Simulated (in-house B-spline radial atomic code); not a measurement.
# At¹⁷⁺: excited configurations in jj coupling

Wanted: excitation energies of At¹⁷⁺ as differences of total energies (ΔSCF).

The numbers are computed with in-house B-spline radial atomic code version 1 (Dirac-Hartree-Fock, average of configuration, Fermi nucleus, basis-set limit), except any that are marked as measured or tabulated.

## (1) What is computed

```
element       : astatine (Z = 85)
charge        : +17
electrons     : 68
configuration : 1s2 2s2 2p6 3s2 3p6 3d10 4s2 4p6 4d10 4f14 5s2 5p6
Hamiltonian   : Dirac-Coulomb
nucleus       : Fermi, rms radius 5.539 fm
```

Settings of the run:

```ini
Z = 85
electrons = 68.0
configuration = 1s2 2s2 2p6 3s2 3p6 3d10 4s2 4p6 4d10 4f14 5s2 5p6
hamiltonian = dirac
method = hf
spin_polarised = False
nucleus = fermi
rms_radius = 5.539118752509976
mass_number = 210
atomic_mass = 209.987147423
speed_of_light = 137.035999084
```

The reference is known from an earlier run: -22814.922706 hartree in all. Up to eight levels, counted from the top:

```csv
orbital,occupation,energy (eV),<r> (bohr)
4p3/2,4,-1129.12,0.3952
4d3/2,4,-900.31,0.3969
4d5/2,6,-871.73,0.4074
4f5/2,6,-573.94,0.4053
4f7/2,8,-567.12,0.4107
5s1/2,2,-534.74,0.7547
5p1/2,2,-476.00,0.7830
5p3/2,4,-439.04,0.8419
```

## (2) Configuration 1s2 2s2 2p6 3s2 3p6 3d10 4s2 4p6 4d10 4f-6 4f+7 5s2 5p6 7p+1

In configurations, a minus sign after the shell means j = l − 1/2 and a plus sign j = l + 1/2; the count of electrons follows.

Settings: those of step 1 with these lines changed.

```diff
@@ -2,3 +2,3 @@
 electrons = 68.0
-configuration = 1s2 2s2 2p6 3s2 3p6 3d10 4s2 4p6 4d10 4f14 5s2 5p6
+configuration = 1s2 2s2 2p6 3s2 3p6 3d10 4s2 4p6 4d10 4f-6 4f+7 5s2 5p6 7p+1
 hamiltonian = dirac
```

From the run's result record (rounded, not every field):

```text
{
  "status": "converged",
  "scf [iteration, energy, orbital gradient]": [
    [1, -22694.7422048, 2.99],
    [2, -22773.5367168, 1.8],
    [3, -22798.0416538, 0.486],
    [4, -22799.9776367, 0.15],
    [5, -22800.0934138, 0.0601],
    [6, -22800.1268588, 0.00571],
    [7, -22800.1270491, 0.000656],
    [8, -22800.1270511, 5.21e-05],
    [9, -22800.1270511, 3.41e-07]
  ],
  "energy [hartree]": {"total": -22800.1270511, "kinetic": 26890.6937082, "nuclear": -57016.8857841, "coulomb": 7715.7311181, "exact_exchange": -389.666093297},
  "breit [hartree]": {"gaunt": 31.48605, "retardation": -3.333439, "frequency_dependence": -0.6775947},
  "qed [hartree]": {"self_energy": 24.2846, "uehling": -5.404887, "wichmann_kroll": 0.2609908},
  "recoil [hartree]": 0.03521755,
  "total_with_corrections [hartree]": -22753.4761165,
  "orbitals [hartree, bohr; first row names the columns]": [
    ["name", "occ", "eps", "<r>"],
    ["1s1/2", 2.0, -3556.7339, 0.015288],
    ["2s1/2", 2.0, -662.56556, 0.063557],
    ["2p1/2", 2.0, -636.61052, 0.052029],
    ["2p3/2", 4.0, -540.92779, 0.061284],
    ["3s1/2", 2.0, -175.37946, 0.16496],
    ["3p1/2", 2.0, -163.7195, 0.15584],
    ["3p3/2", 4.0, -141.83906, 0.1725],
    ["3d3/2", 4.0, -123.08378, 0.14981],
    ["3d5/2", 6.0, -118.48132, 0.15478],
    ["4s1/2", 2.0, -53.49077, 0.36098],
    ["4p1/2", 2.0, -48.337099, 0.36117],
    ["4p3/2", 4.0, -42.697883, 0.39348],
    ["4d3/2", 4.0, -34.32606, 0.39445],
    ["4d5/2", 6.0, -33.18014, 0.40482],
    ["4f5/2", 6.0, -22.343856, 0.39978],
    ["4f7/2", 7.0, -22.059541, 0.40504],
    ["5s1/2", 2.0, -20.428323, 0.74481],
    ["5p1/2", 2.0, -18.237476, 0.77116],
    ["5p3/2", 4.0, -16.82083, 0.82824],
    ["7p3/2", 1.0, -5.8265371, 2.2959]
  ],
  "sum_r [bohr^k]": {"-1": 670.8635, "1": 24.26606, "2": 17.64438},
  "energy_minus_base [hartree]": 14.7956551,
  "energy_minus_base_with_corrections [hartree]": 14.8094973
}
```

Run time: 1.8 s. Hardware: 1 thread, shared host.

energy_minus_base is the energy less that of the reference run.

## (3) Run with 1s2 2s2 2p6 3s2 3p6 3d10 4s2 4p6 4d10 4f-6 4f+7 5s2 5p6 6f-1

Settings: those of step 2 with these lines changed.

```diff
@@ -2,3 +2,3 @@
 electrons = 68.0
-configuration = 1s2 2s2 2p6 3s2 3p6 3d10 4s2 4p6 4d10 4f-6 4f+7 5s2 5p6 7p+1
+configuration = 1s2 2s2 2p6 3s2 3p6 3d10 4s2 4p6 4d10 4f-6 4f+7 5s2 5p6 6f-1
 hamiltonian = dirac
```

Result record:

```text
{
  "status": "converged",
  "scf [iteration, energy, orbital gradient]": [
    [1, -22696.1178222, 2.98],
    [2, -22773.8004316, 1.84],
    [3, -22798.3394739, 0.482],
    [4, -22800.269643, 0.149],
    [5, -22800.3831333, 0.0622],
    [6, -22800.4167672, 0.00582],
    [7, -22800.416975, 0.000681],
    [8, -22800.416977, 5.96e-05],
    [9, -22800.4169771, 8.64e-07],
    [10, -22800.4169771, 3.44e-08]
  ],
  "energy [hartree]": {"total": -22800.4169771, "kinetic": 26890.7768594, "nuclear": -57024.4890899, "coulomb": 7722.98095517, "exact_exchange": -389.685701749},
  "breit [hartree]": {"gaunt": 31.48234, "retardation": -3.332715, "frequency_dependence": -0.6772167},
  "qed [hartree]": {"self_energy": 24.2838, "uehling": -5.404862, "wichmann_kroll": 0.2609892},
  "recoil [hartree]": 0.03521582,
  "total_with_corrections [hartree]": -22753.7694253,
  "orbitals [hartree, bohr; first row names the columns]": [
    ["name", "occ", "eps", "<r>"],
    ["1s1/2", 2.0, -3556.6409, 0.015288],
    ["2s1/2", 2.0, -662.45873, 0.063556],
    ["2p1/2", 2.0, -636.50723, 0.052028],
    ["2p3/2", 4.0, -540.82062, 0.061283],
    ["3s1/2", 2.0, -175.26209, 0.16496],
    ["3p1/2", 2.0, -163.60513, 0.15584],
    ["3p3/2", 4.0, -141.72046, 0.1725],
    ["3d3/2", 4.0, -122.9716, 0.14981],
    ["3d5/2", 6.0, -118.36349, 0.15478],
    ["4s1/2", 2.0, -53.379586, 0.36102],
    ["4p1/2", 2.0, -48.228072, 0.3612],
    ["4p3/2", 4.0, -42.587106, 0.39354],
    ["4d3/2", 4.0, -34.219275, 0.39452],
    ["4d5/2", 6.0, -33.071361, 0.40489],
    ["4f5/2", 6.0, -22.240523, 0.39985],
    ["4f7/2", 7.0, -21.949826, 0.4052],
    ["5s1/2", 2.0, -20.331387, 0.74533],
    ["5p1/2", 2.0, -18.148114, 0.77159],
    ["5p3/2", 4.0, -16.726149, 0.82905],
    ["6f5/2", 1.0, -6.1173327, 1.8966]
  ],
  "sum_r [bohr^k]": {"-1": 670.953, "1": 23.87449, "2": 15.86104},
  "energy_minus_base [hartree]": 14.5057292,
  "energy_minus_base_with_corrections [hartree]": 14.5161885
}
```

Run time: 1.8 s. Hardware: 1 thread, shared host.

## (4) Configuration 1s2 2s2 2p6 3s2 3p6 3d10 4s2 4p6 4d-4 4d+5 4f14 5s2 5p6 9p+1

Settings: those of step 3 with these lines changed.

```diff
@@ -2,3 +2,3 @@
 electrons = 68.0
-configuration = 1s2 2s2 2p6 3s2 3p6 3d10 4s2 4p6 4d10 4f-6 4f+7 5s2 5p6 6f-1
+configuration = 1s2 2s2 2p6 3s2 3p6 3d10 4s2 4p6 4d-4 4d+5 4f14 5s2 5p6 9p+1
 hamiltonian = dirac
```

Result record:

```text
{
  "status": "converged",
  "scf [iteration, energy, orbital gradient]": [
    [1, -22675.0868201, 2.94],
    [2, -22757.4516057, 1.88],
    [3, -22783.9098623, 0.505],
    [4, -22785.9850138, 0.157],
    [5, -22786.1087567, 0.0624],
    [6, -22786.1443731, 0.00691],
    [7, -22786.1446033, 0.000723],
    [8, -22786.1446056, 6.62e-05],
    [9, -22786.1446056, 7.71e-07]
  ],
  "energy [hartree]": {"total": -22786.1446056, "kinetic": 26876.2426188, "nuclear": -56970.5954978, "coulomb": 7696.87877477, "exact_exchange": -388.670501394},
  "breit [hartree]": {"gaunt": 31.45017, "retardation": -3.327129, "frequency_dependence": -0.6770362},
  "qed [hartree]": {"self_energy": 24.28382, "uehling": -5.405161, "wichmann_kroll": 0.2610037},
  "recoil [hartree]": 0.03521687,
  "total_with_corrections [hartree]": -22739.5237277,
  "orbitals [hartree, bohr; first row names the columns]": [
    ["name", "occ", "eps", "<r>"],
    ["1s1/2", 2.0, -3557.2838, 0.015288],
    ["2s1/2", 2.0, -663.03445, 0.063549],
    ["2p1/2", 2.0, -637.12064, 0.052023],
    ["2p3/2", 4.0, -541.38643, 0.061273],
    ["3s1/2", 2.0, -175.63672, 0.16492],
    ["3p1/2", 2.0, -163.98417, 0.15578],
    ["3p3/2", 4.0, -142.10072, 0.17244],
    ["3d3/2", 4.0, -123.36637, 0.14972],
    ["3d5/2", 6.0, -118.76055, 0.15493],
    ["4s1/2", 2.0, -53.673829, 0.361],
    ["4p1/2", 2.0, -48.550426, 0.36119],
    ["4p3/2", 4.0, -42.843707, 0.39359],
    ["4d3/2", 4.0, -34.550646, 0.39447],
    ["4d5/2", 5.0, -33.471754, 0.40453],
    ["4f5/2", 6.0, -22.552962, 0.40003],
    ["4f7/2", 8.0, -22.220428, 0.40526],
    ["5s1/2", 2.0, -20.644803, 0.74451],
    ["5p1/2", 2.0, -18.456202, 0.77058],
    ["5p3/2", 4.0, -17.031713, 0.82772],
    ["9p3/2", 1.0, -3.0446992, 4.4024]
  ],
  "sum_r [bohr^k]": {"-1": 670.3189, "1": 26.37139, "2": 33.3522},
  "energy_minus_base [hartree]": 28.7781007,
  "energy_minus_base_with_corrections [hartree]": 28.761886
}
```

Wall time 1.8 s (1 thread, shared host).

## (5) 1s2 2s2 2p6 3s2 3p6 3d10 4s2 4p6 4d10 4f14 5s2 5p-1 5p+4 8s1

Settings: those of step 4 with these lines changed.

```diff
@@ -2,3 +2,3 @@
 electrons = 68.0
-configuration = 1s2 2s2 2p6 3s2 3p6 3d10 4s2 4p6 4d-4 4d+5 4f14 5s2 5p6 9p+1
+configuration = 1s2 2s2 2p6 3s2 3p6 3d10 4s2 4p6 4d10 4f14 5s2 5p-1 5p+4 8s1
 hamiltonian = dirac
```

Result record:

```text
{
  "status": "converged",
  "scf [iteration, energy, orbital gradient]": [
    [1, -22696.6035336, 2.95],
    [2, -22773.3953577, 2.13],
    [3, -22799.8313699, 0.53],
    [4, -22801.7925761, 0.15],
    [5, -22801.9000285, 0.0692],
    [6, -22801.9332693, 0.00579],
    [7, -22801.9334691, 0.000512],
    [8, -22801.9334702, 5.79e-05],
    [9, -22801.9334702, 9.51e-07],
    [10, -22801.9334702, 1.66e-08]
  ],
  "energy [hartree]": {"total": -22801.9334702, "kinetic": 26887.0091033, "nuclear": -57042.2327085, "coulomb": 7744.5407021, "exact_exchange": -391.250567164},
  "breit [hartree]": {"gaunt": 31.44489, "retardation": -3.328333, "frequency_dependence": -0.6774749},
  "qed [hartree]": {"self_energy": 24.28139, "uehling": -5.40436, "wichmann_kroll": 0.2609576},
  "recoil [hartree]": 0.03520625,
  "total_with_corrections [hartree]": -22755.3211933,
  "orbitals [hartree, bohr; first row names the columns]": [
    ["name", "occ", "eps", "<r>"],
    ["1s1/2", 2.0, -3556.3959, 0.015288],
    ["2s1/2", 2.0, -662.09421, 0.063552],
    ["2p1/2", 2.0, -636.14895, 0.052025],
    ["2p3/2", 4.0, -540.46138, 0.061278],
    ["3s1/2", 2.0, -174.80062, 0.16496],
    ["3p1/2", 2.0, -163.11637, 0.15585],
    ["3p3/2", 4.0, -141.27524, 0.17252],
    ["3d3/2", 4.0, -122.49439, 0.14979],
    ["3d5/2", 6.0, -117.93944, 0.15482],
    ["4s1/2", 2.0, -53.055362, 0.36185],
    ["4p1/2", 2.0, -47.85474, 0.36272],
    ["4p3/2", 4.0, -42.32835, 0.39478],
    ["4d3/2", 4.0, -33.907639, 0.39622],
    ["4d5/2", 6.0, -32.867046, 0.40676],
    ["4f5/2", 6.0, -21.914977, 0.4038],
    ["4f7/2", 8.0, -21.670886, 0.40932],
    ["5s1/2", 2.0, -20.241658, 0.74965],
    ["5p1/2", 1.0, -18.198588, 0.77589],
    ["5p3/2", 4.0, -16.747539, 0.83434],
    ["8s1/2", 1.0, -4.4751866, 3.0385]
  ],
  "sum_r [bohr^k]": {"-1": 671.1617, "1": 24.76872, "2": 21.72619},
  "energy_minus_base [hartree]": 12.989236,
  "energy_minus_base_with_corrections [hartree]": 12.9644205
}
```

Wall time 2 s (1 thread, shared host).

## (6) Run with 1s2 2s2 2p6 3s2 3p6 3d10 4s2 4p6 4d10 4f14 5s2 5p-2 5p+3 9p+1

Settings: those of step 5 with these lines changed.

```diff
@@ -2,3 +2,3 @@
 electrons = 68.0
-configuration = 1s2 2s2 2p6 3s2 3p6 3d10 4s2 4p6 4d10 4f14 5s2 5p-1 5p+4 8s1
+configuration = 1s2 2s2 2p6 3s2 3p6 3d10 4s2 4p6 4d10 4f14 5s2 5p-2 5p+3 9p+1
 hamiltonian = dirac
```

Result record:

```text
{
  "status": "converged",
  "scf [iteration, energy, orbital gradient]": [
    [1, -22696.5409059, 2.95],
    [2, -22773.3163024, 2.18],
    [3, -22799.7408815, 0.533],
    [4, -22801.7037919, 0.151],
    [5, -22801.8113549, 0.0675],
    [6, -22801.8446383, 0.00625],
    [7, -22801.8448762, 0.000615],
    [8, -22801.8448778, 6.4e-05],
    [9, -22801.8448778, 1.12e-06],
    [10, -22801.8448778, 1.67e-08]
  ],
  "energy [hartree]": {"total": -22801.8448778, "kinetic": 26890.0782495, "nuclear": -57041.6788545, "coulomb": 7741.11820638, "exact_exchange": -391.362479163},
  "breit [hartree]": {"gaunt": 31.4569, "retardation": -3.32831, "frequency_dependence": -0.6752153},
  "qed [hartree]": {"self_energy": 24.27891, "uehling": -5.404503, "wichmann_kroll": 0.2609702},
  "recoil [hartree]": 0.03518323,
  "total_with_corrections [hartree]": -22755.2209456,
  "orbitals [hartree, bohr; first row names the columns]": [
    ["name", "occ", "eps", "<r>"],
    ["1s1/2", 2.0, -3556.4134, 0.015288],
    ["2s1/2", 2.0, -662.13627, 0.063552],
    ["2p1/2", 2.0, -636.20748, 0.052024],
    ["2p3/2", 4.0, -540.4978, 0.061279],
    ["3s1/2", 2.0, -174.84709, 0.16497],
    ["3p1/2", 2.0, -163.18402, 0.15583],
    ["3p3/2", 4.0, -141.31563, 0.17254],
    ["3d3/2", 4.0, -122.54732, 0.14979],
    ["3d5/2", 6.0, -117.98571, 0.15483],
    ["4s1/2", 2.0, -53.101773, 0.36195],
    ["4p1/2", 2.0, -47.940316, 0.36224],
    ["4p3/2", 4.0, -42.364234, 0.39541],
    ["4d3/2", 4.0, -33.971475, 0.39649],
    ["4d5/2", 6.0, -32.913669, 0.40679],
    ["4f5/2", 6.0, -21.975104, 0.4042],
    ["4f7/2", 8.0, -21.72056, 0.40936],
    ["5s1/2", 2.0, -20.321245, 0.74956],
    ["5p1/2", 2.0, -18.211331, 0.77699],
    ["5p3/2", 3.0, -16.843917, 0.83399],
    ["9p3/2", 1.0, -3.0344306, 4.4166]
  ],
  "sum_r [bohr^k]": {"-1": 671.1552, "1": 26.09523, "2": 33.08434},
  "energy_minus_base [hartree]": 13.0778285,
  "energy_minus_base_with_corrections [hartree]": 13.0646682
}
```

Run time: 2 s. Hardware: 1 thread, shared host.

## (7) The excitation energies

| net move | configuration | energy above the reference (eV) | with Breit, QED, recoil (eV) | largest <r> (bohr) |
| --- | --- | --- | --- | --- |
| 5p1/2 → 8s | 1s2 2s2 2p6 3s2 3p6 3d10 4s2 4p6 4d10 4f14 5s2 5p-1 5p+4 8s1 | 353.46 | 352.78 | 3.04 |
| 5p3/2 → 9p3/2 | 1s2 2s2 2p6 3s2 3p6 3d10 4s2 4p6 4d10 4f14 5s2 5p-2 5p+3 9p+1 | 355.87 | 355.51 | 4.42 |
| 4f7/2 → 6f5/2 | 1s2 2s2 2p6 3s2 3p6 3d10 4s2 4p6 4d10 4f-6 4f+7 5s2 5p6 6f-1 | 394.72 | 395.01 | 1.90 |
| 4f7/2 → 7p3/2 | 1s2 2s2 2p6 3s2 3p6 3d10 4s2 4p6 4d10 4f-6 4f+7 5s2 5p6 7p+1 | 402.61 | 402.99 | 2.30 |
| 4d5/2 → 9p3/2 | 1s2 2s2 2p6 3s2 3p6 3d10 4s2 4p6 4d-4 4d+5 4f14 5s2 5p6 9p+1 | 783.09 | 782.65 | 4.40 |

What this shows: The energies run from 353.46 eV (5p1/2 → 8s) to 783.09 eV (4d5/2 → 9p3/2). 1 of them lies more than 2 % above the ionisation threshold that Koopmans' theorem gives (439.04 eV), where such states can decay by emitting an electron. Two partly filled shells share a symmetry and can mix in the average, which may lower the energy, for: 5p3/2 → 9p3/2. These are averages over configurations, without correlation, not spectroscopic levels.
